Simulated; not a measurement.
# TaTlSbO2: from a guess to a relaxed structure, part 3 of 3

The task: take a trial cell of TaTlSbO2 to zero force and stress.

DFT PBE, scalar-relativistic, plane waves, PAW. The steps go on from the part before.

## 5. Second relaxation, mesh chosen anew

Input file input.yaml:

```yaml
crystal:
  lattice:
    - [4.0557529231, 0.0, 0.0]
    - [0.0, 4.0557529231, 0.0]
    - [0.0, 0.0, 5.8282146725]
  atoms:
    - { symbol: Ta, position: [0.0, 0.0, 0.0] }
    - { symbol: Tl, position: [0.5, 0.5, 0.5] }
    - { symbol: Sb, position: [0.0, 0.0, 0.5] }
    - { symbol: O, position: [0.5, 0.0, 0.0] }
    - { symbol: O, position: [0.0, 0.5, 0.0] }
basis:
  ecutwfc: 420
kpoints:
  mp_grid: { grid: [10, 10, 6] }
hamiltonian:
  xc: pbe
scf:
  occupations: { method: gaussian, width: 0.1 }
output:
  forces: true
  stress: true
  eigenvalues: true
  write_density: true
  write_potential: true
  elf: true
  volumetric_format: npy
relax:
  adjacent_minimum: "off"
  f_tol: 0.01
  max_steps: 80
  cell: { stress_tol: 0.05 }
```

The run is started by

```bash
> dft run input.yaml --threads 1 --pin off --max-ram 2048MiB --backend cpu --events-out ev --progress --plain --runs-dir out
```

What it wrote:

```text
Warning: RAYON_NUM_THREADS=1 ignored (pool sized by the plan → 1); use --threads N
Engine: dft, aarch64-unknown-linux-gnu
Pseudopotentials: kind: paw
Pseudopotential: Ta, paw, valence charge 13, recommended cutoff 420 eV (normal), Ta.paw
Pseudopotential: Tl, paw, valence charge 13, recommended cutoff 420 eV (normal), Tl.paw
Pseudopotential: Sb, paw, valence charge 15, recommended cutoff 420 eV (normal), Sb.paw
Pseudopotential: O, paw, valence charge 6, recommended cutoff 420 eV (normal), O.paw
Functional definition: PBE
  parameter kappa = 0.804
  parameter beta = 0.06672455060314922
  exchange = pbe_x(kappa = kappa, mu = beta*pi^2/3)
  correlation = pbe_c(beta = beta)
Crystal: 5 atoms, lattice volume = 95.869 Å³
Basis set: ecut = 420 eV, 1875 PW (Γ), exchange–correlation on 60×60×80 points (8 copies of the dense FFT grid, shifted against one another)
Bands: 32, of which v1, the nominal top of the filled ones, is band 27 counted from 1 (26 counted from 0)
Symmetry: 16 space group operations
Space group: P4/mmm (ITA 123), of the structure as read, at distance tolerance 4.6e-5 Å
k-points: 84 of 600
Non-local potential: Ta, projectors of the file, l = 0: 3, l = 1: 2, l = 2: 2, l = 3: 1
Non-local potential: Tl, projectors of the file, l = 0: 2, l = 1: 2, l = 2: 2, l = 3: 1
Non-local potential: Sb, projectors of the file, l = 0: 2, l = 1: 2, l = 2: 2, l = 3: 2
Non-local potential: O, projectors of the file, l = 0: 2, l = 1: 2, l = 2: 1
PAW form: soft (Blöchl's): semilocal exchange-correlation on the pseudo side does not see the compensation charge
PAW one-centre angular grid: Ta, 590 points (default); XC on 64 Gauss nodes
PAW one-centre angular grid: Tl, 590 points (default); XC on 64 Gauss nodes
PAW one-centre angular grid: Sb, 590 points (default); XC on 64 Gauss nodes
PAW one-centre angular grid: O, 110 points (default); XC on 64 Gauss nodes
Initial density: superposition of atomic densities (neutral atoms: chi_scale 0, normalization atom), corrected by the library's trained network
Initial wavefunctions: pseudopotential atomic-orbital guess
Functional: x = pbe(κ = 0.804, μ = 0.2195149727645171), c = pbe(β = 0.06672455060314922)
SCF iter   1: F=—  HF=-28997.195018 eV  |F-HF|=—  |Δ(HF+E_count)|=         —  Δρ=3.33e-3  dr2=9.12e-3  ethr=1.77e-3  ⟨swp⟩=6.2  Hψ=12217  notcnv=0
preconditioner: auto → LDOS  [insulator: Δε(μ)=0.106 eV  Ē_g=10.472 eV  σ=0.100 eV  W_gap=0.54  n_scr=28 (ndim 8)  ℏωp=22.4 eV  f_vac=0.023  D(μ)=1.04/eV (n_scr^D=2)  ε∞_Penn≈5.6  β→1.0]
SCF iter   2: F=—  HF=-28997.198224 eV  |F-HF|=—  |Δ(HF+E_count)|=   3.21e-3  Δρ=4.40e-3  dr2=1.79e-2  ethr=1.72e-5  ⟨swp⟩=2.0  Hψ=4897  notcnv=0  defer=1
SCF iter   3: F=—  HF=-28997.195230 eV  |F-HF|=—  |Δ(HF+E_count)|=   2.99e-3  Δρ=1.97e-3  dr2=3.44e-3  ethr=1.72e-5  ⟨swp⟩=2.0  Hψ=4100  notcnv=0  defer=1
SCF iter   4: F=—  HF=-28997.194589 eV  |F-HF|=—  |Δ(HF+E_count)|=   6.41e-4  Δρ=4.02e-4  dr2=1.41e-4  ethr=6.49e-6  ⟨swp⟩=2.0  Hψ=3503  notcnv=0  defer=1
SCF iter   5: F=—  HF=-28997.194560 eV  |F-HF|=—  |Δ(HF+E_count)|=   2.87e-5  Δρ=5.30e-5  dr2=2.32e-6  ethr=2.66e-7  ⟨swp⟩=2.0  Hψ=3927  notcnv=0  defer=1
SCF iter   6: F=—  HF=-28997.194576 eV  |F-HF|=—  |Δ(HF+E_count)|=   1.52e-5  Δρ=1.17e-5  dr2=4.58e-8  ethr=1.89e-10  ⟨swp⟩=11.1  Hψ=21310  notcnv=0
SCF iter   7: F=-28997.194576 eV  HF=-28997.194576 eV  |F-HF|=4.77e-10  |Δ(HF+E_count)|=   3.70e-8  Δρ=1.67e-6  dr2=1.72e-9  ethr=8.63e-11  ⟨swp⟩=6.1  Hψ=16902  notcnv=0
SCF 1 converged in 7 iterations: F = -28997.194576 eV  dr2 = 1.72e-9
relax step   1: F+E_penalty+E_count = -28997.19457557 eV  Δ(F+E_penalty+E_count) = +0.000e0 eV  max|allowed force component| = 1.412e-29 eV/Å  Δτ_max = 0.0000 Å  P = -0.025 GPa  Ω = 95.869 Å³  (7 SCF iters, dr2 threshold 1.00e-7 eV, accepted)
Crystal: 5 atoms, lattice volume = 95.987 Å³
Initial density: handed on by an earlier stage of this run
Initial wavefunctions: those handed on with the density
iter 1 solved again at ethr=1.42e-7 eV; its pass at ethr=3.10e-3 eV (dr2=7.53e-5 eV) is discarded
SCF iter   1: F=—  HF=-28997.194408 eV  |F-HF|=—  |Δ(HF+E_count)|=         —  Δρ=2.33e-4  dr2=9.61e-5  ethr=1.42e-7  ⟨swp⟩=3.0  Hψ=14848  notcnv=0
preconditioner: auto → LDOS  [insulator: Δε(μ)=0.104 eV  Ē_g=10.495 eV  σ=0.100 eV  W_gap=0.52  n_scr=28 (ndim 8)  ℏωp=22.4 eV  f_vac=0.023  D(μ)=1.05/eV (n_scr^D=2)  ε∞_Penn≈5.6  β→1.0]
SCF iter   2: F=—  HF=-28997.194431 eV  |F-HF|=—  |Δ(HF+E_count)|=   2.37e-5  Δρ=3.69e-4  dr2=1.40e-4  ethr=1.42e-7  ⟨swp⟩=2.0  Hψ=4172  notcnv=0
SCF iter   3: F=—  HF=-28997.194410 eV  |F-HF|=—  |Δ(HF+E_count)|=   2.16e-5  Δρ=1.75e-4  dr2=2.62e-5  ethr=1.42e-7  ⟨swp⟩=2.0  Hψ=4129  notcnv=0
SCF iter   4: F=—  HF=-28997.194400 eV  |F-HF|=—  |Δ(HF+E_count)|=   9.98e-6  Δρ=3.07e-5  dr2=8.46e-7  ethr=4.94e-8  ⟨swp⟩=2.0  Hψ=3783  notcnv=0
SCF iter   5: F=-28997.194399 eV  HF=-28997.194399 eV  |F-HF|=8.95e-9  |Δ(HF+E_count)|=   1.45e-7  Δρ=3.73e-6  dr2=1.08e-8  ethr=7.55e-11  ⟨swp⟩=7.3  Hψ=18314  notcnv=0
SCF 2 converged in 5 iterations: F = -28997.194399 eV  dr2 = 1.08e-8
relax step   2: F+E_penalty+E_count = -28997.19439946 eV  Δ(F+E_penalty+E_count) = +1.761e-4 eV  max|allowed force component| = 1.067e-29 eV/Å  Δτ_max = 0.0000 Å  P = -0.052 GPa  Ω = 95.987 Å³  energy of the carried Pulay correction = -1.949e-4 eV  (5 SCF iters, dr2 threshold 4.00e-8 eV, accepted)
Crystal: 5 atoms, lattice volume = 95.896 Å³
iter 1 solved again at ethr=2.91e-8 eV; its pass at ethr=3.10e-3 eV (dr2=1.54e-5 eV) is discarded
SCF iter   1: F=—  HF=-28997.194577 eV  |F-HF|=—  |Δ(HF+E_count)|=         —  Δρ=9.84e-5  dr2=1.78e-5  ethr=2.91e-8  ⟨swp⟩=3.0  Hψ=15039  notcnv=0
preconditioner: auto → LDOS  [insulator: Δε(μ)=0.103 eV  Ē_g=10.495 eV  σ=0.100 eV  W_gap=0.52  n_scr=28 (ndim 8)  ℏωp=22.4 eV  f_vac=0.023  D(μ)=1.08/eV (n_scr^D=2)  ε∞_Penn≈5.6  β→1.0]
SCF iter   2: F=—  HF=-28997.194592 eV  |F-HF|=—  |Δ(HF+E_count)|=   1.55e-5  Δρ=1.48e-4  dr2=2.51e-5  ethr=2.91e-8  ⟨swp⟩=2.0  Hψ=4809  notcnv=0
SCF iter   3: F=—  HF=-28997.194588 eV  |F-HF|=—  |Δ(HF+E_count)|=   3.62e-6  Δρ=8.00e-5  dr2=5.15e-6  ethr=2.91e-8  ⟨swp⟩=2.0  Hψ=4129  notcnv=0
SCF iter   4: F=—  HF=-28997.194587 eV  |F-HF|=—  |Δ(HF+E_count)|=   1.04e-6  Δρ=1.33e-5  dr2=1.43e-7  ethr=9.71e-9  ⟨swp⟩=2.0  Hψ=3974  notcnv=0
SCF iter   5: F=-28997.194587 eV  HF=-28997.194587 eV  |F-HF|=1.77e-9  |Δ(HF+E_count)|=   2.33e-8  Δρ=1.79e-6  dr2=2.26e-9  ethr=7.91e-11  ⟨swp⟩=8.6  Hψ=16581  notcnv=0
SCF 3 converged in 5 iterations: F = -28997.194587 eV  dr2 = 2.26e-9
relax step   3: F+E_penalty+E_count = -28997.19458732 eV  Δ(F+E_penalty+E_count) = -1.879e-4 eV  max|allowed force component| = 1.163e-28 eV/Å  Δτ_max = 0.0000 Å  P = +0.014 GPa  Ω = 95.896 Å³  energy of the carried Pulay correction = -4.102e-5 eV  (5 SCF iters, dr2 threshold 4.19e-8 eV, accepted)
Initial wavefunctions: pseudopotential atomic-orbital guess (no wavefunctions were taken with the density)
iter 1 solved again at ethr=1.21e-8 eV; its pass at ethr=3.10e-3 eV (dr2=6.40e-6 eV) is discarded
SCF iter   1: F=—  HF=-28997.194590 eV  |F-HF|=—  |Δ(HF+E_count)|=         —  Δρ=1.98e-5  dr2=3.98e-8  ethr=1.21e-8  ⟨swp⟩=4.0  Hψ=21188  notcnv=0
preconditioner: auto → LDOS  [insulator: Δε(μ)=0.103 eV  Ē_g=10.496 eV  σ=0.100 eV  W_gap=0.52  n_scr=28 (ndim 8)  ℏωp=22.4 eV  f_vac=0.023  D(μ)=1.07/eV (n_scr^D=2)  ε∞_Penn≈5.6  β→1.0]
SCF iter   2: F=—  HF=-28997.194611 eV  |F-HF|=—  |Δ(HF+E_count)|=   2.12e-5  Δρ=1.23e-5  dr2=1.08e-7  ethr=7.50e-11  ⟨swp⟩=3.0  Hψ=6752  notcnv=0
SCF iter   3: F=—  HF=-28997.194611 eV  |F-HF|=—  |Δ(HF+E_count)|=   6.81e-9  Δρ=6.65e-6  dr2=1.30e-8  ethr=7.50e-11  ⟨swp⟩=2.0  Hψ=4131  notcnv=0
SCF iter   4: F=—  HF=-28997.194611 eV  |F-HF|=—  |Δ(HF+E_count)|=   2.13e-8  Δρ=3.93e-6  dr2=4.68e-9  ethr=2.46e-11  ⟨swp⟩=2.0  Hψ=4071  notcnv=0
SCF iter   5: F=—  HF=-28997.194611 eV  |F-HF|=—  |Δ(HF+E_count)|=   2.47e-8  Δρ=1.34e-6  dr2=5.52e-10  ethr=8.84e-12  ⟨swp⟩=2.0  Hψ=4502  notcnv=0
SCF iter   6: F=—  HF=-28997.194611 eV  |F-HF|=—  |Δ(HF+E_count)|=  2.33e-10  Δρ=5.56e-7  dr2=9.24e-11  ethr=1.04e-12  ⟨swp⟩=2.2  Hψ=3156  notcnv=0
SCF iter   7: F=-28997.194611 eV  HF=-28997.194611 eV  |F-HF|=7.28e-12  |Δ(HF+E_count)|=  4.37e-11  Δρ=7.53e-8  dr2=1.71e-12  ethr=1.00e-12  ⟨swp⟩=5.9  Hψ=11604  notcnv=0
SCF 4 converged in 7 iterations: F = -28997.194611 eV  dr2 = 1.71e-12
relax step   4: F+E_penalty+E_count = -28997.19461110 eV  Δ(F+E_penalty+E_count) = -2.378e-5 eV  max|allowed force component| = 1.147e-28 eV/Å  Δτ_max = 0.0000 Å  P = +0.014 GPa  Ω = 95.896 Å³  stress off target by 1.70e-2 GPa  SCF on the basis re-selected at this cell (its energy is not comparable with the rows above)  (7 SCF iters)
basis re-selected at this cell: Δ(F+E_penalty+E_count) = -2.378e-5 eV, ΔP = +0.000 GPa vs the last step (what re-selecting the basis moved, of the pressure what is left beyond the Pulay correction that the steps carried, after the strain that the cell walked since its last selection, with what the two solves' SCF thresholds leave and, on support functions, any second-order correction that the steps lacked; it is no measure of the basis error at this ecutwfc). This SCF's stress stands 1.70e-2 GPa from its target on what of the cell is left free (relax.cell.stress_tol is 5.00e-2 GPa) and its largest allowed force component is 1.15e-28 eV/Å (relax.f_tol is 1.00e-2 eV/Å): within both
SCF converged after 7 iterations
Free energy (F): -28997.194611 eV
Harris-Foulkes:  -28997.194611 eV  (|F-HF|=7.28e-12)
Internal energy: -28997.189255 eV  (E = F + TS)
E sigma→0 (E₀):  -28997.191933 eV
Entropy (-TS):   -0.005356 eV (-1.071 meV/atom)
Fermi energy:    10.973001 eV
--- Per-component energies (eV) ---
  E_band       = -360.463868
  E_kinetic    = 1251.283904
  E_local      = -3986.276355  (includes V_loc(G=0)·N_el)
  E_nonlocal   = 789.812893
  E_hartree    = 1583.325141
  E_xc         = -733.540637
  E_vxc        = -628.613620  (∫ρ·V_xc dr)
  E_paw        = -23452.989314  (= ΣΔE_a)
  E_vpaw       = -953.325984  (= ΣTr[D̂ρ^β])
  E_aug_tail   = 0.005026  (compensation charges beyond the density's cutoff)
  E_ewald      = -4448.809913
  E_smearing   = -0.005356  (= −TS)
  E_closure    = 0.000000  (closes the sum)
  Σ components = -28997.194611   (vs F -28997.194611, Δ=0.00e0)
--- Forces (eV/Å), atoms counted from 1 ---
  atom   1  Ta     0.00000000     0.00000000     0.00000000
  atom   2  Tl    -0.00000000    -0.00000000    -0.00000000
  atom   3  Sb    -0.00000000     0.00000000     0.00000000
  atom   4  O      0.00000000    -0.00000000    -0.00000000
  atom   5  O     -0.00000000    -0.00000000     0.00000000
  max |Σ_I F_I| component: 1.84e-28 eV/Å
--- Stress (GPa, compression-positive) ---
        0.016977       0.000000       0.000000
        0.000000       0.016977       0.000000
        0.000000       0.000000       0.008353
  P = ⅓ Tr σ = 0.0141 GPa (0.141 kbar)
--- Band table (eV; the first three rows and the last of 84) ---
  k-point 0: bands = ["-58.7275", "-25.1883", "-25.1552", "-25.1552", "-18.2187", "-18.1979", "-18.1173", "-18.1049", "-18.1049", "-8.2269", "-7.7509", "-1.7425", "-1.1040", "-1.0600", "-0.9411", "-0.9411", "0.0484", "5.6143", "6.6968", "6.6968", "7.7265", "7.7366", "8.2138", "8.2138", "9.3742", "9.3742", "9.7638", "10.7739", "10.7739", "11.3978", "11.8456", "15.2597"]
  k-point 1: bands = ["-58.7275", "-25.1894", "-25.1552", "-25.1552", "-18.2187", "-18.1979", "-18.1146", "-18.1048", "-18.1048", "-8.2250", "-7.7507", "-1.7337", "-1.1049", "-1.0600", "-0.9414", "-0.9414", "0.0492", "5.6750", "6.7164", "6.7164", "7.7254", "7.8400", "8.2166", "8.2166", "8.9154", "9.1380", "9.1380", "11.0908", "11.0908", "11.3967", "12.7263", "15.0363"]
  k-point 2: bands = ["-58.7275", "-25.1917", "-25.1553", "-25.1553", "-18.2187", "-18.1979", "-18.1092", "-18.1045", "-18.1045", "-8.2214", "-7.7505", "-1.7160", "-1.1067", "-1.0599", "-0.9419", "-0.9419", "0.0509", "5.8841", "6.7594", "6.7594", "7.6232", "7.7235", "8.2245", "8.2245", "8.2592", "8.7991", "8.7991", "11.3945", "11.6043", "11.6043", "13.0820", "15.2982"]
  k-point 83: bands = ["-58.7269", "-25.2224", "-25.2224", "-25.1872", "-18.2237", "-18.1812", "-18.1067", "-18.1067", "-18.1003", "-6.9669", "-6.9669", "-1.8173", "-0.9825", "-0.9825", "-0.9551", "-0.8561", "3.0158", "3.5882", "3.7791", "4.8611", "5.1547", "5.1576", "5.1576", "7.0258", "7.7546", "7.7546", "9.0513", "13.6300", "13.6300", "13.9798", "15.1225", "15.6158"]
--- Relaxed structure (3 steps of the walk, 3 accepted, 1 SCFs on fresh bases) ---
  F+E_penalty+E_count = -28997.19461110 eV   max|allowed force component| = 1.147e-28 eV/Å   (the final SCF, on the basis selected at the relaxed cell)
  cell:  # Å, volume = 95.8963 Å³
    - [4.054432361096863, -2.1333518164761982e-35, 0.0]
    - [-2.1333518164761982e-35, 4.054432361096863, 0.0]
    - [0.0, 0.0, 5.833666218355526]
  atoms:
    - { symbol: Ta, position: [3.4780058049210834e-38, 1.5071358487991357e-38, 0.0] }
    - { symbol: Tl, position: [0.49999999999999994, 0.49999999999999994, 0.5] }
    - { symbol: Sb, position: [2.260703773198704e-37, 2.0868034829526497e-38, 0.5] }
    - { symbol: O, position: [0.49999999999999994, -1.3912023219684404e-38, 0.0] }
    - { symbol: O, position: [-3.999706675659246e-37, 0.49999999999999994, 0.0] }
```

It took 74 s on 1 thread of Arm Neoverse V1, shared host; peak memory 0.52 GiB.

Step by step:

| step | energy from step 1 (eV/cell) | largest force component (eV/Å) | pressure (GPa) | volume (Å³) |
| --- | --- | --- | --- | --- |
| 1 | 0.0000 | 0.0000 | -0.02 | 95.87 |
| 2 | 0.0002 | 0.0000 | -0.05 | 95.99 |
| 3 | 0.0000 | 0.0000 | 0.01 | 95.90 |
| 4 | 0.0000 | 0.0000 | 0.01 | 95.90 |

Step 1 is the start. Step 4 repeats the geometry before it on a plane-wave basis chosen anew for that cell, so its energy need not be comparable with the rows above.

|  | before | after | change |
| --- | --- | --- | --- |
| a (Å) | 4.056 | 4.054 | 0.0 % |
| b (Å) | 4.056 | 4.054 | 0.0 % |
| c (Å) | 5.828 | 5.834 | +0.1 % |
| volume (Å³/atom) | 19.17 | 19.18 | 0.0 % |
| shortest distance (Å) | 2.028 | 2.027 | 0.0 % |
| space group (0.01 Å) | P4/mmm | P4/mmm | same |

The run keeps the 16 symmetry operations of the start, so it could not have lowered the symmetry.

Density in a lattice plane of the grid's cell (edges 4.05 and 5.83 Å, at 0.000 of the third edge), which holds Ta and Sb and O.

Values in e/Å³, 12 rows by 8 columns:
```
 4.05  2.41  0.49  1.30  3.05  1.30  0.49  2.41
 0.74  0.38  0.17  0.22  0.30  0.22  0.17  0.38
 0.35  0.25  0.12  0.07  0.06  0.07  0.12  0.25
 0.68  0.46  0.20  0.07  0.05  0.07  0.20  0.46
 6.51  2.03  0.38  0.12  0.08  0.12  0.38  2.03
23.16  5.84  0.53  0.16  0.09  0.16  0.53  5.84
 6.51  2.03  0.38  0.12  0.08  0.12  0.38  2.03
 0.68  0.46  0.20  0.07  0.05  0.07  0.20  0.46
 0.35  0.25  0.12  0.07  0.06  0.07  0.12  0.25
 0.74  0.38  0.17  0.22  0.30  0.22  0.17  0.38
 4.05  2.41  0.49  1.30  3.05  1.30  0.49  2.41
 3.04  3.98  0.88  3.20  7.47  3.20  0.88  3.98
```
Columns run along the first of these edges and rows up along the second, over one cell in 8 and 12 even steps from the bottom left corner. Atoms in the plane (fractional): Ta at (0.00, 0.00), Sb at (0.00, 0.50), O at (0.50, 0.00).

ELF in the same plane.

Values, 12 rows by 8 columns:
```
0.64 0.67 0.20 0.79 0.75 0.79 0.20 0.67
0.37 0.20 0.14 0.42 0.57 0.42 0.14 0.20
0.61 0.55 0.28 0.07 0.06 0.07 0.28 0.55
0.44 0.49 0.52 0.14 0.04 0.14 0.52 0.49
0.06 0.23 0.41 0.27 0.10 0.27 0.41 0.23
0.00 0.07 0.37 0.32 0.13 0.32 0.37 0.07
0.06 0.23 0.41 0.27 0.10 0.27 0.41 0.23
0.44 0.49 0.52 0.14 0.04 0.14 0.52 0.49
0.61 0.55 0.28 0.07 0.06 0.07 0.28 0.55
0.37 0.20 0.14 0.42 0.57 0.42 0.14 0.20
0.64 0.67 0.20 0.79 0.75 0.79 0.20 0.67
0.00 0.68 0.26 0.80 0.28 0.80 0.26 0.68
```
Columns run along the first of these edges and rows up along the second, over one cell in 8 and 12 even steps from the bottom left corner. Atoms in the plane (fractional): Ta at (0.00, 0.00), Sb at (0.00, 0.50), O at (0.50, 0.00).

Both are smooth fields of the valence electrons: close to the nuclei they are not physical.

Outside the cores ELF peaks at 0.84 in the shell around O, 0.6 Å from O; 0.70 on the Sb–Ta line, 1.4 Å from Sb.

## 6. Results

The summary covers parts 1 to 3. Changes of volume or cell count from the first structure of part 1.

| quantity | value |
| --- | --- |
| symmetry at the end (tolerance 0.05 Å) | space group P4/mmm (No. 123) |
| conventional cell | a = 4.054 Å, b = 4.054 Å, c = 5.834 Å, α = 90.00°, β = 90.00°, γ = 90.00° |
| volume | 19.18 Å³/atom |
| energy over the elements (uncorrected; H, N, O, F and Cl as molecules) | -1.27 eV/atom |
| gap on the mesh | none (metal) |

What this shows: The space group P4/mmm (No. 123) is kept, and the volume per atom shrinks by 10.3 % from the first guess. It lies below the elements, which doesn't yet make it stable: competing phases were not computed in this session. No finished test with a distortion of lower symmetry is shown, so the end may be a saddle point. Spin-orbit coupling is left out for Sb, Ta, Tl. Some metallic runs here have no spin polarisation while others do, so their energies compare only roughly. Other magnetic orders were not searched.
